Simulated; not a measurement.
# P2C: what a guessed cell relaxes into

The task: take a trial cell of P2C to zero force and stress.

Method: DFT PBE, scalar-relativistic, plane waves, PAW.

### 1 The starting structure

It takes space group Fm-3m (No. 225, cubic). The conventional cell has a = 5.782 Å, b = 5.782 Å, c = 5.782 Å, α = 90.00°, β = 90.00°, γ = 90.00°. Around P (site symmetry -43m) lie 4 C at 2.50 Å. Around C (site symmetry m-3m) lie 8 P at 2.50 Å.

Coordinates:

```xyz
3
Lattice="0.0000 2.8911 2.8911 2.8911 0.0000 2.8911 2.8911 2.8911 0.0000" Properties=species:S:1:pos:R:3 pbc="T T T"
P     1.4455    1.4455    1.4455
P     4.3366    4.3366    4.3366
C     0.0000    0.0000    0.0000
```

A structure generator made this guess: species swapped into a database cell of PrH2 (Fm-3m, No. 225), with C on the Pr sites and P on the H sites. Its size is a rough estimate.

### 2 The guess as it stands, on a coarse mesh

input.yaml reads:

```yaml
crystal:
  lattice:
    - [0.0, 2.89106081, 2.89106081]
    - [2.89106081, 0.0, 2.89106081]
    - [2.89106081, 2.89106081, 0.0]
  atoms:
    - { symbol: P, position: [0.25, 0.25, 0.25] }
    - { symbol: P, position: [0.75, 0.75, 0.75] }
    - { symbol: C, position: [0.0, 0.0, 0.0] }
basis:
  ecutwfc: 420
kpoints:
  mp_grid: { grid: [6, 6, 6] }
hamiltonian:
  xc: pbe
scf:
  occupations: { method: gaussian, width: 0.1 }
  lower_state_search: "off"
output:
  forces: true
  stress: true
  eigenvalues: true
```

Started as:

```sh
$ dft run input.yaml --threads 1 --pin off --max-ram 2560MiB --backend cpu --events-out ev --progress --plain --runs-dir out
```

Log, shortened:

```text
[...]
SCF converged after 6 iterations
Free energy (F): -1756.210233 eV
[...]
E sigma→0 (E₀):  -1756.209226 eV
Entropy (-TS):   -0.002014 eV (-0.671 meV/atom)
Fermi energy:    6.993751 eV
[...]
--- Forces (eV/Å), atoms counted from 1 ---
  atom   1  P      0.00000000    -0.00000000     0.00000000
  atom   2  P     -0.00000000     0.00000000    -0.00000000
  atom   3  C     -0.00000000     0.00000000    -0.00000000
[...]
--- Stress (GPa, compression-positive) ---
      -14.681248       0.000000       0.000000
        0.000000     -14.681248       0.000000
       -0.000000       0.000000     -14.681248
  P = ⅓ Tr σ = -14.6812 GPa (-146.812 kbar)
--- Band table (eV; the first three rows and the last of 16) ---
  k-point 0: bands = ["-7.5351", "0.8356", "1.6596", "4.7356", "4.7356", "4.7356", "4.7883", "4.7883", "4.7883", "9.9871", "9.9871"]
[...]
```

Wall time 1.5 s (1 thread of Intel Xeon at 2.70GHz, shared host); peak memory 0.3 GiB.

Read-out: pressure -14.7 GPa, largest force 0.00 eV/Å, gap on this mesh none (metal). A cheap, loose relaxation comes first.

### 3 Spin check on a coarse mesh

Edit input.yaml of step 2 so:

```diff
@@ -8,3 +8,3 @@
     - { symbol: P, position: [0.75, 0.75, 0.75] }
-    - { symbol: C, position: [0.0, 0.0, 0.0] }
+    - { symbol: C, position: [0.0, 0.0, 0.0], spin: 1.0 }
 basis:
@@ -22 +22,4 @@
   eigenvalues: true
+  populations: true
+magnetization:
+  spin_polarized: true
```

Started as:

```sh
$ dft run input.yaml --threads 1 --pin off --max-ram 2560MiB --backend cpu --events-out ev --progress --plain --runs-dir out
```

Log, shortened:

```text
[...]
SCF converged after 14 iterations
Magnetization: 0.0000 μB (7.0000 up, 7.0000 down)
Absolute magnetization: 0.0000 μB (∫|ρ↑−ρ↓|, with the PAW one-centre terms)
Spin contamination: 0.0000 ħ² per cell (⟨S²⟩ above its minimum at these occupations)
Per-site moments (μB) at R_I (Å): [(5.7047068248007895e-8, 1.0327894934550668), (5.704706826234002e-8, 1.0327894934550665), (-3.8967728382823143e-7, 1.0327894934550665)]
[...]
        0.000000      -0.000000     -14.681254
  P = ⅓ Tr σ = -14.6813 GPa (-146.813 kbar)
--- Band table (eV; the first three rows and the last of 32) ---
  k-point 0 ↑: bands = ["-7.5351", "0.8356", "1.6596", "4.7356", "4.7356", "4.7356", "4.7883", "4.7883", "4.7883", "9.9871", "9.9871", "9.9871"]
[...]
--- Löwdin populations: 3 sites ---
  site symbol       q [e]    m [muB]
     0      P      4.6914     0.0000
     1      P      4.6914     0.0000
     2      C      4.4582    -0.0000
  spilling = 0.011353 (of n_electrons = 14.000000)
```

It took 3.4 s on 1 thread of Intel Xeon at 2.70GHz, shared host; peak memory 0.32 GiB.

By site:

| atom | Löwdin electrons |
| --- | --- |
| P1 | 4.69 |
| P2 | 4.69 |
| C3 | 4.46 |

The Löwdin counts miss 0.16 of the 14 electrons, which the atomic orbitals do not span, so they are no charges.

The same cell is solved with trial moments on C. The largest site moment that stays is 0.00 μB and the cell's total 0.00 μB. The workflow keeps spin only above 0.25 μB on a site, so the next run goes without spin.

### 4 Coarse relaxation

Edit input.yaml of step 3 so:

```diff
@@ -8,3 +8,3 @@
     - { symbol: P, position: [0.75, 0.75, 0.75] }
-    - { symbol: C, position: [0.0, 0.0, 0.0], spin: 1.0 }
+    - { symbol: C, position: [0.0, 0.0, 0.0] }
 basis:
@@ -22,4 +22,6 @@
   eigenvalues: true
-  populations: true
-magnetization:
-  spin_polarized: true
+relax:
+  adjacent_minimum: "off"
+  f_tol: 0.04
+  max_steps: 70
+  cell: { stress_tol: 0.4 }
```

Started as:

```sh
$ dft run input.yaml --threads 1 --pin off --max-ram 2560MiB --backend cpu --events-out ev --progress --plain --runs-dir out
```

Log:

```text
Warning: RAYON_NUM_THREADS=1 ignored (pool sized by the plan → 1); use --threads N
Engine: dft, x86_64-unknown-linux-gnu
Pseudopotentials: kind: paw
Pseudopotential: P, paw, valence charge 5, recommended cutoff 420 eV (normal), P.paw
Pseudopotential: C, paw, valence charge 4, recommended cutoff 420 eV (normal), C.paw
Functional definition: PBE
  parameter kappa = 0.804
  parameter beta = 0.06672455060314922
  exchange = pbe_x(kappa = kappa, mu = beta*pi^2/3)
  correlation = pbe_c(beta = beta)
Crystal: 3 atoms, lattice volume = 48.328 Å³
Basis set: ecut = 420 eV, 941 PW (Γ), exchange–correlation on 60×60×60 points (8 copies of the dense FFT grid, shifted against one another)
Bands: 11, of which v1, the nominal top of the filled ones, is band 7 counted from 1 (6 counted from 0)
Symmetry: 48 space group operations
Space group: Fm-3m (ITA 225), of the structure as read, at distance tolerance 3.6e-5 Å
k-points: 16 of 216
Non-local potential: P, projectors of the file, l = 0: 2, l = 1: 2, l = 2: 2
Non-local potential: C, projectors of the file, l = 0: 2, l = 1: 2, l = 2: 1
PAW form: soft (Blöchl's): semilocal exchange-correlation on the pseudo side does not see the compensation charge
PAW one-centre angular grid: P, 110 points (default); XC on 64 Gauss nodes
PAW one-centre angular grid: C, 110 points (default); XC on 64 Gauss nodes
Initial density: superposition of atomic densities (neutral atoms: chi_scale 0, normalization atom), corrected by the library's trained network
Initial wavefunctions: pseudopotential atomic-orbital guess
Functional: x = pbe(κ = 0.804, μ = 0.2195149727645171), c = pbe(β = 0.06672455060314922)
SCF iter   1: F=—  HF=-1756.214469 eV  |F-HF|=—  |Δ(HF+E_count)|=         —  Δρ=4.74e-3  dr2=1.73e-2  ethr=1.77e-3  ⟨swp⟩=6.5  Hψ=1236  notcnv=0
preconditioner: auto → none  [insulator: Δε(μ)=0.323 eV  Ē_g=8.056 eV  σ=0.100 eV  W_gap=0.97  n_scr=14 (ndim 8)  ℏωp=20.0 eV  f_vac=0.000  D(μ)=0.38/eV (n_scr^D=0)  ε∞_Penn≈7.2]
SCF iter   2: F=—  HF=-1756.210413 eV  |F-HF|=—  |Δ(HF+E_count)|=   4.06e-3  Δρ=1.67e-3  dr2=2.01e-3  ethr=1.23e-4  ⟨swp⟩=1.6  Hψ=331  notcnv=0  defer=1
SCF iter   3: F=—  HF=-1756.210214 eV  |F-HF|=—  |Δ(HF+E_count)|=   1.99e-4  Δρ=1.93e-4  dr2=1.41e-5  ethr=1.43e-5  ⟨swp⟩=2.6  Hψ=259  notcnv=0  defer=1
SCF iter   4: F=—  HF=-1756.210233 eV  |F-HF|=—  |Δ(HF+E_count)|=   1.89e-5  Δρ=1.99e-5  dr2=1.66e-7  ethr=1.01e-7  ⟨swp⟩=2.6  Hψ=297  notcnv=0  defer=1
iter 5 did not close the SCF: its close was put off for the readings that it lacked (scf_convergence_deferred on its scf_iter line)
SCF iter   5: F=-1756.210233 eV  HF=-1756.210233 eV  |F-HF|=1.48e-9  |Δ(HF+E_count)|=   1.90e-7  Δρ=2.36e-6  dr2=1.65e-9  ethr=1.19e-9  ⟨swp⟩=2.4  Hψ=289  notcnv=0  defer=1
SCF iter   6: F=-1756.210233 eV  HF=-1756.210233 eV  |F-HF|=2.27e-12  |Δ(HF+E_count)|=   2.05e-9  Δρ=1.33e-7  dr2=1.09e-11  ethr=1.18e-11  ⟨swp⟩=5.1  Hψ=908  notcnv=0
SCF 1 converged in 6 iterations: F = -1756.210233 eV  dr2 = 1.09e-11
relax step   1: F+E_penalty+E_count = -1756.21023327 eV  Δ(F+E_penalty+E_count) = +0.000e0 eV  max|allowed force component| = 4.009e-17 eV/Å  Δτ_max = 0.0000 Å  P = -14.681 GPa  Ω = 48.328 Å³  (6 SCF iters, dr2 threshold 1.00e-7 eV, accepted)
Crystal: 3 atoms, lattice volume = 41.599 Å³
Basis set: ecut = 420 eV, 869 PW (Γ), exchange–correlation on 60×60×60 points (8 copies of the dense FFT grid, shifted against one another)
Initial density: handed on by an earlier stage of this run
Initial wavefunctions: those handed on with the density
iter 1 solved again at ethr=3.37e-4 eV; its pass at ethr=3.10e-3 eV (dr2=4.71e-2 eV) is discarded
SCF iter   1: F=—  HF=-1756.711411 eV  |F-HF|=—  |Δ(HF+E_count)|=         —  Δρ=8.08e-3  dr2=4.75e-2  ethr=3.37e-4  ⟨swp⟩=1.0  Hψ=1478  notcnv=0
preconditioner: auto → none  [metal: Δε(μ)=0.032 eV  Ē_g=8.840 eV  σ=0.100 eV  W_gap=0.18  n_scr=8 (ndim 8)  ℏωp=21.5 eV  f_vac=0.000  D(μ)=3.07/eV (n_scr^D=26)]
SCF iter   2: F=—  HF=-1756.702216 eV  |F-HF|=—  |Δ(HF+E_count)|=   9.20e-3  Δρ=2.74e-3  dr2=5.37e-3  ethr=3.37e-4  ⟨swp⟩=1.3  Hψ=193  notcnv=0
SCF iter   3: F=—  HF=-1756.701165 eV  |F-HF|=—  |Δ(HF+E_count)|=   1.05e-3  Δρ=2.60e-4  dr2=9.93e-6  ethr=3.84e-5  ⟨swp⟩=2.2  Hψ=231  notcnv=0
SCF iter   4: F=—  HF=-1756.701181 eV  |F-HF|=—  |Δ(HF+E_count)|=   1.61e-5  Δρ=2.32e-5  dr2=1.53e-7  ethr=7.09e-8  ⟨swp⟩=2.0  Hψ=293  notcnv=0
iter 5 did not close the SCF: its close was put off for the readings that it lacked (scf_convergence_deferred on its scf_iter line)
SCF iter   5: F=-1756.701181 eV  HF=-1756.701181 eV  |F-HF|=1.30e-10  |Δ(HF+E_count)|=   7.58e-8  Δρ=1.76e-6  dr2=6.14e-10  ethr=1.10e-9  ⟨swp⟩=2.4  Hψ=283  notcnv=0
SCF iter   6: F=-1756.701181 eV  HF=-1756.701181 eV  |F-HF|=2.96e-12  |Δ(HF+E_count)|=  3.73e-10  Δρ=1.68e-7  dr2=6.23e-12  ethr=4.38e-12  ⟨swp⟩=1.9  Hψ=711  notcnv=0
SCF 2 converged in 6 iterations: F = -1756.701181 eV  dr2 = 6.23e-12
relax step   2: F+E_penalty+E_count = -1756.70118128 eV  Δ(F+E_penalty+E_count) = -4.909e-1 eV  max|allowed force component| = 4.102e-16 eV/Å  Δτ_max = 0.0000 Å  P = -7.938 GPa  Ω = 41.599 Å³  energy of the carried Pulay correction = +4.287e-3 eV  (6 SCF iters, dr2 threshold 3.00e-7 eV, accepted)
Crystal: 3 atoms, lattice volume = 35.768 Å³
Basis set: ecut = 420 eV, 725 PW (Γ), exchange–correlation on 60×60×60 points (8 copies of the dense FFT grid, shifted against one another)
iter 1 solved again at ethr=3.71e-4 eV; its pass at ethr=3.10e-3 eV (dr2=5.19e-2 eV) is discarded
SCF iter   1: F=—  HF=-1756.809785 eV  |F-HF|=—  |Δ(HF+E_count)|=         —  Δρ=9.58e-3  dr2=5.21e-2  ethr=3.71e-4  ⟨swp⟩=1.0  Hψ=1431  notcnv=0
preconditioner: auto → none  [metal: Δε(μ)=0.078 eV  Ē_g=9.779 eV  σ=0.100 eV  W_gap=0.42  n_scr=8 (ndim 8)  ℏωp=23.2 eV  f_vac=0.000  D(μ)=1.18/eV (n_scr^D=14)]
SCF iter   2: F=—  HF=-1756.798540 eV  |F-HF|=—  |Δ(HF+E_count)|=   1.12e-2  Δρ=2.97e-3  dr2=4.72e-3  ethr=3.71e-4  ⟨swp⟩=1.6  Hψ=224  notcnv=0
SCF iter   3: F=—  HF=-1756.797563 eV  |F-HF|=—  |Δ(HF+E_count)|=   9.77e-4  Δρ=3.58e-4  dr2=1.83e-5  ethr=3.37e-5  ⟨swp⟩=2.1  Hψ=252  notcnv=0
SCF iter   4: F=—  HF=-1756.797588 eV  |F-HF|=—  |Δ(HF+E_count)|=   2.55e-5  Δρ=3.75e-5  dr2=5.57e-7  ethr=1.31e-7  ⟨swp⟩=2.4  Hψ=296  notcnv=0
iter 5 did not close the SCF: its close was put off for the readings that it lacked (scf_convergence_deferred on its scf_iter line)
SCF iter   5: F=-1756.797588 eV  HF=-1756.797588 eV  |F-HF|=9.43e-10  |Δ(HF+E_count)|=   1.14e-8  Δρ=2.27e-6  dr2=1.18e-9  ethr=3.98e-9  ⟨swp⟩=2.6  Hψ=283  notcnv=0
SCF iter   6: F=-1756.797588 eV  HF=-1756.797588 eV  |F-HF|=1.00e-11  |Δ(HF+E_count)|=   1.43e-9  Δρ=2.54e-7  dr2=2.43e-11  ethr=8.46e-12  ⟨swp⟩=1.1  Hψ=524  notcnv=0
SCF 3 converged in 6 iterations: F = -1756.797588 eV  dr2 = 2.43e-11
relax step   3: F+E_penalty+E_count = -1756.79758833 eV  Δ(F+E_penalty+E_count) = -9.641e-2 eV  max|allowed force component| = 8.573e-16 eV/Å  Δτ_max = 0.0000 Å  P = +5.002 GPa  Ω = 35.768 Å³  energy of the carried Pulay correction = +8.559e-3 eV  (6 SCF iters, dr2 threshold 3.00e-7 eV, accepted)
Crystal: 3 atoms, lattice volume = 37.674 Å³
iter 1 solved again at ethr=5.64e-5 eV; its pass at ethr=3.10e-3 eV (dr2=7.90e-3 eV) is discarded
SCF iter   1: F=—  HF=-1756.822013 eV  |F-HF|=—  |Δ(HF+E_count)|=         —  Δρ=3.60e-3  dr2=7.79e-3  ethr=5.64e-5  ⟨swp⟩=1.0  Hψ=1357  notcnv=0
preconditioner: auto → none  [insulator: Δε(μ)=0.170 eV  Ē_g=9.469 eV  σ=0.100 eV  W_gap=0.50  n_scr=8 (ndim 8)  ℏωp=22.6 eV  f_vac=0.000  D(μ)=1.70/eV (n_scr^D=14)  ε∞_Penn≈6.7]
SCF iter   2: F=—  HF=-1756.820372 eV  |F-HF|=—  |Δ(HF+E_count)|=   1.64e-3  Δρ=1.12e-3  dr2=7.19e-4  ethr=5.57e-5  ⟨swp⟩=1.6  Hψ=217  notcnv=0
SCF iter   3: F=—  HF=-1756.820226 eV  |F-HF|=—  |Δ(HF+E_count)|=   1.46e-4  Δρ=1.25e-4  dr2=2.35e-6  ethr=5.14e-6  ⟨swp⟩=2.1  Hψ=225  notcnv=0
SCF iter   4: F=—  HF=-1756.820229 eV  |F-HF|=—  |Δ(HF+E_count)|=   3.70e-6  Δρ=1.01e-5  dr2=3.03e-8  ethr=1.68e-8  ⟨swp⟩=2.2  Hψ=292  notcnv=0
iter 5 did not close the SCF: its close was put off for the readings that it lacked (scf_convergence_deferred on its scf_iter line)
SCF iter   5: F=-1756.820229 eV  HF=-1756.820229 eV  |F-HF|=6.57e-11  |Δ(HF+E_count)|=   1.01e-8  Δρ=9.25e-7  dr2=1.68e-10  ethr=2.16e-10  ⟨swp⟩=2.7  Hψ=284  notcnv=0
SCF iter   6: F=-1756.820229 eV  HF=-1756.820229 eV  |F-HF|=2.73e-12  |Δ(HF+E_count)|=  1.19e-10  Δρ=1.15e-7  dr2=2.60e-12  ethr=1.20e-12  ⟨swp⟩=1.1  Hψ=573  notcnv=0
SCF 4 converged in 6 iterations: F = -1756.820229 eV  dr2 = 2.60e-12
relax step   4: F+E_penalty+E_count = -1756.82022942 eV  Δ(F+E_penalty+E_count) = -2.264e-2 eV  max|allowed force component| = 8.388e-16 eV/Å  Δτ_max = 0.0000 Å  P = -0.680 GPa  Ω = 37.674 Å³  energy of the carried Pulay correction = +7.099e-3 eV  (6 SCF iters, dr2 threshold 3.00e-7 eV, accepted)
Crystal: 3 atoms, lattice volume = 37.414 Å³
iter 1 solved again at ethr=9.50e-7 eV; its pass at ethr=3.10e-3 eV (dr2=1.33e-4 eV) is discarded
SCF iter   1: F=—  HF=-1756.821008 eV  |F-HF|=—  |Δ(HF+E_count)|=         —  Δρ=4.64e-4  dr2=1.29e-4  ethr=9.50e-7  ⟨swp⟩=2.3  Hψ=1302  notcnv=0
preconditioner: auto → none  [insulator: Δε(μ)=0.190 eV  Ē_g=9.510 eV  σ=0.100 eV  W_gap=0.55  n_scr=8 (ndim 8)  ℏωp=22.7 eV  f_vac=0.000  D(μ)=1.63/eV (n_scr^D=14)  ε∞_Penn≈6.7]
SCF iter   2: F=—  HF=-1756.820980 eV  |F-HF|=—  |Δ(HF+E_count)|=   2.79e-5  Δρ=1.49e-4  dr2=1.27e-5  ethr=9.22e-7  ⟨swp⟩=1.6  Hψ=219  notcnv=0
iter 3 did not close the SCF: its close was put off for the readings that it lacked (scf_convergence_deferred on its scf_iter line)
SCF iter   3: F=-1756.820978 eV  HF=-1756.820978 eV  |F-HF|=4.03e-8  |Δ(HF+E_count)|=   2.25e-6  Δρ=1.70e-5  dr2=4.58e-8  ethr=9.08e-8  ⟨swp⟩=2.5  Hψ=262  notcnv=0
iter 4 did not close the SCF: its close was put off for the readings that it lacked (scf_convergence_deferred on its scf_iter line)
SCF iter   4: F=-1756.820978 eV  HF=-1756.820978 eV  |F-HF|=1.44e-9  |Δ(HF+E_count)|=   5.68e-8  Δρ=2.01e-6  dr2=1.92e-9  ethr=3.27e-10  ⟨swp⟩=2.2  Hψ=297  notcnv=0
iter 5 did not close the SCF: its close was put off for the readings that it lacked (scf_convergence_deferred on its scf_iter line)
SCF iter   5: F=-1756.820978 eV  HF=-1756.820978 eV  |F-HF|=1.82e-12  |Δ(HF+E_count)|=  3.35e-10  Δρ=8.81e-8  dr2=1.31e-12  ethr=1.37e-11  ⟨swp⟩=2.6  Hψ=276  notcnv=0
SCF iter   6: F=-1756.820978 eV  HF=-1756.820978 eV  |F-HF|=4.55e-13  |Δ(HF+E_count)|=  2.73e-12  Δρ=1.01e-8  dr2=3.76e-14  ethr=1.00e-12  ⟨swp⟩=1.0  Hψ=416  notcnv=0
SCF 5 converged in 6 iterations: F = -1756.820978 eV  dr2 = 3.76e-14
relax step   5: F+E_penalty+E_count = -1756.82097757 eV  Δ(F+E_penalty+E_count) = -7.482e-4 eV  max|allowed force component| = 6.230e-16 eV/Å  Δτ_max = 0.0000 Å  P = +0.002 GPa  Ω = 37.414 Å³  energy of the carried Pulay correction = +7.294e-3 eV  (6 SCF iters, dr2 threshold 3.00e-7 eV, accepted)
Basis set: ecut = 420 eV, 725 PW (Γ), exchange–correlation on 54×54×54 points (8 copies of the dense FFT grid, shifted against one another)
Initial wavefunctions: pseudopotential atomic-orbital guess (no wavefunctions were taken with the density)
iter 1 solved again at ethr=5.89e-8 eV; its pass at ethr=3.10e-3 eV (dr2=8.25e-6 eV) is discarded
SCF iter   1: F=—  HF=-1756.818278 eV  |F-HF|=—  |Δ(HF+E_count)|=         —  Δρ=2.95e-4  dr2=5.62e-6  ethr=5.89e-8  ⟨swp⟩=3.0  Hψ=1742  notcnv=0
preconditioner: auto → none  [insulator: Δε(μ)=0.189 eV  Ē_g=9.511 eV  σ=0.100 eV  W_gap=0.54  n_scr=8 (ndim 8)  ℏωp=22.7 eV  f_vac=0.000  D(μ)=1.63/eV (n_scr^D=14)  ε∞_Penn≈6.7]
SCF iter   2: F=—  HF=-1756.818289 eV  |F-HF|=—  |Δ(HF+E_count)|=   1.08e-5  Δρ=1.45e-4  dr2=9.63e-7  ethr=4.02e-8  ⟨swp⟩=2.2  Hψ=276  notcnv=0
SCF iter   3: F=—  HF=-1756.818292 eV  |F-HF|=—  |Δ(HF+E_count)|=   3.17e-6  Δρ=1.78e-5  dr2=1.75e-8  ethr=6.88e-9  ⟨swp⟩=2.0  Hψ=280  notcnv=0
iter 4 did not close the SCF: its close was put off for the readings that it lacked (scf_convergence_deferred on its scf_iter line)
SCF iter   4: F=-1756.818292 eV  HF=-1756.818292 eV  |F-HF|=2.68e-11  |Δ(HF+E_count)|=   6.30e-8  Δρ=6.65e-7  dr2=5.22e-11  ethr=1.25e-10  ⟨swp⟩=2.1  Hψ=280  notcnv=0
iter 5 did not close the SCF: its close was put off for the readings that it lacked (scf_convergence_deferred on its scf_iter line)
SCF iter   5: F=-1756.818292 eV  HF=-1756.818292 eV  |F-HF|=2.27e-13  |Δ(HF+E_count)|=  3.30e-11  Δρ=4.20e-8  dr2=4.36e-13  ethr=1.00e-12  ⟨swp⟩=1.9  Hψ=255  notcnv=0
SCF iter   6: F=-1756.818292 eV  HF=-1756.818292 eV  |F-HF|=4.55e-13  |Δ(HF+E_count)|=  2.27e-13  Δρ=2.65e-9  dr2=1.96e-15  ethr=1.00e-12  ⟨swp⟩=1.1  Hψ=447  notcnv=0
SCF 6 converged in 6 iterations: F = -1756.818292 eV  dr2 = 1.96e-15
relax step   6: F+E_penalty+E_count = -1756.81829236 eV  Δ(F+E_penalty+E_count) = +2.685e-3 eV  max|allowed force component| = 6.661e-16 eV/Å  Δτ_max = 0.0000 Å  P = -0.106 GPa  Ω = 37.414 Å³  stress off target by 1.06e-1 GPa  SCF on the basis re-selected at this cell (its energy is not comparable with the rows above)  (6 SCF iters)
basis re-selected at this cell: Δ(F+E_penalty+E_count) = +2.685e-3 eV, ΔP = -0.108 GPa vs the last step (what re-selecting the basis moved, of the pressure what is left beyond the Pulay correction that the steps carried, after the strain that the cell walked since its last selection, with what the two solves' SCF thresholds leave and, on support functions, any second-order correction that the steps lacked; it is no measure of the basis error at this ecutwfc). The dense FFT grid was sized anew with the basis: this SCF ran on 27×27×27 points, the steps before it on 30×30×30, so part of this shift can come from that change (see relax.cell in the input reference). This SCF's stress stands 1.06e-1 GPa from its target on what of the cell is left free (relax.cell.stress_tol is 4.00e-1 GPa) and its largest allowed force component is 6.66e-16 eV/Å (relax.f_tol is 4.00e-2 eV/Å): within both
SCF converged after 6 iterations
Free energy (F): -1756.818292 eV
Harris-Foulkes:  -1756.818292 eV  (|F-HF|=4.55e-13)
Internal energy: -1756.810127 eV  (E = F + TS)
E sigma→0 (E₀):  -1756.814210 eV
Entropy (-TS):   -0.008165 eV (-2.722 meV/atom)
Fermi energy:    10.711430 eV
--- Per-component energies (eV) ---
  E_band       = 52.590677
  E_kinetic    = 219.912612
  E_local      = -126.781744  (includes V_loc(G=0)·N_el)
  E_nonlocal   = 95.021990
  E_hartree    = 31.406069
  E_xc         = -169.245409
  E_vxc        = -179.034606  (∫ρ·V_xc dr)
  E_paw        = -1235.878892  (= ΣΔE_a)
  E_vpaw       = -19.339722  (= ΣTr[D̂ρ^β])
  E_aug_tail   = 0.000009  (compensation charges beyond the density's cutoff)
  E_ewald      = -571.244763
  E_smearing   = -0.008165  (= −TS)
  E_closure    = 0.000000  (closes the sum)
  Σ components = -1756.818292   (vs F -1756.818292, Δ=0.00e0)
--- Forces (eV/Å), atoms counted from 1 ---
  atom   1  P     -0.00000000    -0.00000000    -0.00000000
  atom   2  P     -0.00000000     0.00000000     0.00000000
  atom   3  C     -0.00000000     0.00000000     0.00000000
  max |Σ_I F_I| component: 5.55e-17 eV/Å
--- Stress (GPa, compression-positive) ---
       -0.105991      -0.000000      -0.000000
       -0.000000      -0.105991       0.000000
       -0.000000       0.000000      -0.105991
  P = ⅓ Tr σ = -0.1060 GPa (-1.060 kbar)
--- Band table (eV; the first three rows and the last of 16) ---
  k-point 0: bands = ["-6.5000", "5.8144", "6.3014", "7.2164", "7.2164", "7.2164", "7.5782", "7.5782", "7.5782", "13.9999", "13.9999"]
  k-point 1: bands = ["-6.1182", "3.1105", "5.1177", "6.2985", "6.2985", "8.1976", "8.5718", "8.5718", "10.8710", "13.0199", "13.0199"]
  k-point 2: bands = ["-5.0060", "-0.1083", "4.3913", "5.6664", "5.6664", "8.7699", "8.7699", "9.6936", "12.4543", "13.5115", "13.5115"]
  k-point 15: bands = ["-1.8875", "-1.6964", "-0.1156", "2.6696", "6.2881", "8.7111", "10.5003", "12.3088", "14.5318", "14.7868", "15.5283"]
--- Relaxed structure (5 steps of the walk, 5 accepted, 1 SCFs on fresh bases) ---
  F+E_penalty+E_count = -1756.81829236 eV   max|allowed force component| = 6.661e-16 eV/Å   (the final SCF, on the basis selected at the relaxed cell)
  cell:  # Å, volume = 37.4141 Å³
    - [1.33753564748865e-33, 2.654615799247123, 2.654615799247123]
    - [2.654615799247123, 3.6304476849025353e-34, 2.654615799247123]
    - [2.654615799247123, 2.654615799247123, -6.560291492353072e-34]
  atoms:
    - { symbol: P, position: [0.25, 0.25, 0.25] }
    - { symbol: P, position: [0.75, 0.75, 0.75] }
    - { symbol: C, position: [-7.152045298956337e-34, 1.3850726795003411e-33, 9.714938633769923e-35] }
```

Wall time 6.6 s (1 thread of Intel Xeon at 2.70GHz, shared host); peak memory 0.32 GiB.

Relaxation path:

```
step  energy from step 1 (eV/cell)  largest force component (eV/Å)  pressure (GPa)  volume (Å³)
   1                        0.0000                          0.0000          -14.68        48.33
   2                       -0.4909                          0.0000           -7.94        41.60
   3                       -0.5874                          0.0000            5.00        35.77
   4                       -0.6100                          0.0000           -0.68        37.67
   5                       -0.6107                          0.0000            0.00        37.41
   6                       -0.6081                          0.0000           -0.11        37.41
```

Step 1 is the start. Step 6 repeats the geometry before it on a plane-wave basis chosen anew for that cell, so its energy need not be comparable with the rows above.

Lengths and angles in the start's conventional setting:

|  | before | after | change |
| --- | --- | --- | --- |
| a (Å) | 5.782 | 5.309 | -8.2 % |
| b (Å) | 5.782 | 5.309 | -8.2 % |
| c (Å) | 5.782 | 5.309 | -8.2 % |
| volume (Å³/atom) | 16.11 | 12.47 | -22.6 % |
| shortest distance (Å) | 2.504 | 2.299 | -8.2 % |
| space group (0.01 Å) | Fm-3m | Fm-3m | same |

Forces and stress were held to the start's 48 operations: a distortion of lower symmetry was not tested.

(Continued in part 2 of 2.)
